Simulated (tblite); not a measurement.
# WN2H2Cl2 (SMILES [NH]=[W](=[NH])([Cl])[Cl]) at GFN2-xTB

What is the vertical ionisation energy of WN2H2Cl2 at GFN2-xTB? 

The results are computed with tblite 0.8.0.

5 further runs of the same task are left out: 5 set aside as unsound or not needed.

## Step 1: The molecule

WN2H2Cl2: 7 atoms, total charge 0, spin state singlet. As SMILES, `[NH]=[W](=[NH])([Cl])[Cl]`. Geometry: relaxed at PBE0-D4/def2-TZVP.

Bond lengths: N1–W2 1.737 Å, W2–N3 1.737 Å, W2–Cl4 2.277 Å, W2–Cl5 2.277 Å, N1–H6 1.009 Å, N3–H7 1.009 Å. Angles: N1–W2–N3 110.1°, N1–W2–Cl4 107.8°, N1–W2–Cl5 107.8°, N3–W2–Cl4 107.8°, N3–W2–Cl5 107.8°, Cl4–W2–Cl5 115.6°, W2–N1–H6 155.0°, W2–N3–H7 155.0°.

## Step 2: Energy and gradient at GFN2-xTB

script.py

```python
import json
import numpy as np
from tblite.interface import Calculator

symbols = ["N", "W", "N", "Cl", "Cl", "H", "H"]
numbers = np.array([7, 74, 7, 17, 17, 1, 1])
positions = np.array([  # bohr
    [-1.678077, -2.199074, -0.781591],
    [0.870408, -0.221854, -0.167997],
    [-0.185949, 2.615003, 1.103222],
    [3.346138, -2.143705, 2.781110],
    [2.790181, 0.651389, -3.919103],
    [-3.523583, -2.675096, -0.827133],
    [-1.503277, 3.844648, 1.725320],
])

xtb = Calculator("GFN2-xTB", numbers, positions, charge=0, uhf=0)
xtb.set("accuracy", 0.1)
xtb.add("spin-polarization", 1.0)
res = xtb.singlepoint()

print(f"E(total): {res.get('energy'):.8f} Eh")
eps = np.atleast_2d(res.get("orbital-energies")) * 27.211386
occ = np.atleast_2d(res.get("orbital-occupations"))
filled = occ.sum(axis=0) if eps.shape[0] == 1 else occ[0]
homo = np.nonzero(filled > 0.5)[0].max()
print(f"HOMO {eps[0, homo]:.4f} eV")
if homo + 1 < eps.shape[1]:
    print(f"LUMO {eps[0, homo + 1]:.4f} eV, gap {eps[0, homo + 1] - eps[0, homo]:.4f} eV")
mu = res.get("dipole") * 2.541746
print(f"|mu|: {np.linalg.norm(mu):.4f} D, components " + " ".join(f"{c:.4f}" for c in mu))
q = res.get("charges")
g = res.get("gradient")
print("atom     charge      dE/dx        dE/dy        dE/dz   (Eh/bohr)")
for i, s in enumerate(symbols):
    print(f"{s:<2}{i + 1:<3} {q[i]:9.4f} {g[i, 0]:12.7f} {g[i, 1]:12.7f} {g[i, 2]:12.7f}")
print(f"gradient norm {np.linalg.norm(g):.6f} Eh/bohr")
out = {k: np.asarray(res.get(k)).tolist() for k in ("energy", "gradient", "charges", "dipole", "orbital-energies", "orbital-occupations")}
out.update(symbols=symbols, positions=(positions * 0.529177210903).tolist())
json.dump(out, open("results.json", "w"))
```

Started as:

```bash
python script.py
```

Standard output:

```text
------------------------------------------------------------
  cycle        total energy    energy error   density error
------------------------------------------------------------
      1     -17.42748365009  -1.7544689E+01   2.7664088E-01
      2     -9.471500884622   7.9559828E+00   5.9117920E-01
      3     -18.00733050230  -8.5358296E+00   3.2334019E-01
      4     -18.16369080904  -1.5636031E-01   1.5898079E-01
      5     -18.48112891314  -3.1743810E-01   5.7656678E-02
      6     -18.48549409621  -4.3651831E-03   3.8552396E-02
      7     -18.48894912986  -3.4550336E-03   2.7898957E-02
      8     -18.48708641204   1.8627178E-03   1.6771781E-02
      9     -18.48984668788  -2.7602758E-03   1.1596099E-02
     10     -18.49031911549  -4.7242761E-04   9.3317413E-03
     11     -18.49134050742  -1.0213919E-03   3.1616752E-03
     12     -18.49137687437  -3.6366952E-05   2.4460671E-03
     13     -18.49141348282  -3.6608451E-05   1.3947019E-03
     14     -18.49141919869  -5.7158713E-06   1.0819294E-03
     15     -18.49142318656  -3.9878720E-06   6.4520776E-04
     16     -18.49142737888  -4.1923145E-06   1.5652778E-04
     17     -18.49142738059  -1.7085391E-09   1.0181671E-04
     18     -18.49142745126  -7.0678052E-08   6.0345134E-05
     19     -18.49142747549  -2.4226001E-08   6.6015189E-06
     20     -18.49142747594  -4.5131543E-10   3.0553885E-06
     21     -18.49142747595  -4.7641890E-12   2.4115330E-06
     22     -18.49142747596  -1.9149127E-11   3.7150872E-07
------------------------------------------------------------

 total:                                   0.041 sec
E(total): -18.49142748 Eh
HOMO -10.7766 eV
LUMO -8.3108 eV, gap 2.4658 eV
|mu|: 0.2790 D, components 0.2671 -0.0637 -0.0492
atom     charge      dE/dx        dE/dy        dE/dz   (Eh/bohr)
N 1     -0.3868    0.0239319    0.0167171    0.0049865
W 2      0.5732   -0.0576294    0.0138327    0.0105424
N 3     -0.3868    0.0110160   -0.0251128   -0.0113873
Cl4     -0.1156    0.0056776   -0.0062520    0.0114755
Cl5     -0.1155    0.0036261    0.0040260   -0.0131670
H 6      0.2157    0.0093135    0.0068958    0.0021048
H 7      0.2158    0.0040642   -0.0101068   -0.0045549
gradient norm 0.077886 Eh/bohr
```

Wall time 0.41 s (1 thread of Intel Xeon at 2.50GHz (Skylake/Cascade Lake), shared host).

## Step 3: The doublet cation

calc.py

```python
# GFN2-xTB energy and gradient with ASE
import json
import numpy as np
from ase import Atom, Atoms
from tblite.ase import TBLite
from ase.units import kJ, mol as mol_
from ase.units import Debye

system = Atoms([
    Atom("N", (-0.888000, -1.163700, -0.413600)),
    Atom("W", (0.460600, -0.117400, -0.088900)),
    Atom("N", (-0.098400, 1.383800, 0.583800)),
    Atom("Cl", (1.770700, -1.134400, 1.471700)),
    Atom("Cl", (1.476500, 0.344700, -2.073900)),
    Atom("H", (-1.864600, -1.415600, -0.437700)),
    Atom("H", (-0.795500, 2.034500, 0.913000)),
])
start = system.get_positions()

system.calc = TBLite(
    method="GFN2-xTB",
    charge=1,
    multiplicity=2,
    accuracy=0.1,
    spin_polarization=1.0,
)
print(f"Energy: {system.get_potential_energy() / (kJ / mol_):.6f} kJ/mol")
print(f"Dipole: {np.linalg.norm(system.get_dipole_moment()) / Debye:.4f} D")
print("Charges:", np.round(system.get_charges(), 4))
print("Forces (eV/angstrom):")
for a, F in zip(system, system.get_forces()):
    print(f"{a.symbol:<2} {F[0]:11.6f} {F[1]:11.6f} {F[2]:11.6f}")
json.dump(dict(energy=system.get_potential_energy(), forces=system.get_forces().tolist(), dipole=system.get_dipole_moment().tolist(), charges=system.get_charges().tolist(),
               symbols=system.get_chemical_symbols(), start=start.tolist(), final=system.positions.tolist()), open("results.json", "w"))
```

Started as:

```bash
python calc.py
```

Standard output:

```text
------------------------------------------------------------
  cycle        total energy    energy error   density error
------------------------------------------------------------
      1     -17.36717385727  -1.7484380E+01   2.5375276E-01
      2     -12.50840475154   4.8587691E+00   9.1713291E-01
      3     -17.83176021211  -5.3233555E+00   1.7429068E-01
      4     -17.88556743071  -5.3807219E-02   1.2082270E-01
      5     -17.96811179814  -8.2544367E-02   8.0415146E-02
      6     -17.85885532684   1.0925647E-01   1.1952790E-01
      7     -17.86546712073  -6.6117939E-03   9.4210917E-02
      8     -17.96619556503  -1.0072844E-01   4.3345428E-02
      9     -17.98302254309  -1.6826978E-02   3.1365271E-02
     10     -17.98440031405  -1.3777710E-03   2.3603909E-02
     11     -17.98655593865  -2.1556246E-03   2.2128858E-02
     12     -17.99113338009  -4.5774414E-03   3.7093981E-03
     13     -17.99112689159   6.4884961E-06   3.9618896E-03
     14     -17.99113408750  -7.1959080E-06   1.9614857E-03
     15     -17.99114006943  -5.9819275E-06   1.4260701E-03
     16     -17.99115195012  -1.1880693E-05   7.1342903E-04
     17     -17.99115476727  -2.8171544E-06   3.2450745E-04
     18     -17.99115458421   1.8305997E-07   2.8650965E-04
     19     -17.99115488678  -3.0256352E-07   2.0169729E-04
     20     -17.99115510059  -2.1381179E-07   1.2571884E-04
     21     -17.99115503329   6.7302892E-08   1.1184064E-04
     22     -17.99115517082  -1.3753414E-07   5.4451502E-05
     23     -17.99115519414  -2.3320396E-08   2.3229216E-05
     24     -17.99115519972  -5.5808940E-09   6.9636095E-06
     25     -17.99115520014  -4.2177106E-10   4.0466340E-06
     26     -17.99115520019  -4.1637804E-11   1.3236538E-06
------------------------------------------------------------

 total:                                   0.044 sec
Energy: -47235.771479 kJ/mol
Dipole: 3.0468 D
Charges: [-0.2609  0.7225 -0.2609  0.1034  0.1034  0.2963  0.2963]
Forces (eV/angstrom):
N    -1.963884   -0.740028   -0.145685
W     5.337915   -1.276904   -0.975146
N    -1.267543    1.513193    0.736320
Cl   -0.593398    0.654023   -1.200942
Cl   -0.379103   -0.421764    1.378142
H    -0.809033   -0.647095   -0.202895
H    -0.324954    0.918575    0.410206
```

Wall time 0.43 s (1 thread of Intel Xeon at 2.50GHz (Skylake/Cascade Lake), shared host).

## Step 4: Outcome

At GFN2-xTB:

| quantity | value |
| --- | --- |
| singlet WN2H2Cl2: total energy | -18.49143 Eh |
| singlet WN2H2Cl2: dipole moment | 0.28 D |
| singlet WN2H2Cl2: HOMO energy | -10.78 eV |
| singlet WN2H2Cl2: LUMO energy | -8.31 eV |
| singlet WN2H2Cl2: HOMO–LUMO gap | 2.47 eV |
| singlet WN2H2Cl2: largest force on an atom | 3.095 eV/Å |
| doublet cation: total energy | -17.99116 Eh |
| doublet cation: largest force on an atom | 5.574 eV/Å |
| vertical ionisation energy (to the doublet cation) | 13.613 eV |

**Reading.** The vertical ionisation energy comes to 13.61 eV (1313 kJ/mol). The largest force (singlet WN2H2Cl2) is 3.10 eV/Å: the shape isn't a stationary point for this species at this level. No empirical shift is applied, and without it xTB methods put this difference several eV too high. Mulliken charges (singlet WN2H2Cl2) run from -0.39 on N1 to +0.57 on W2.
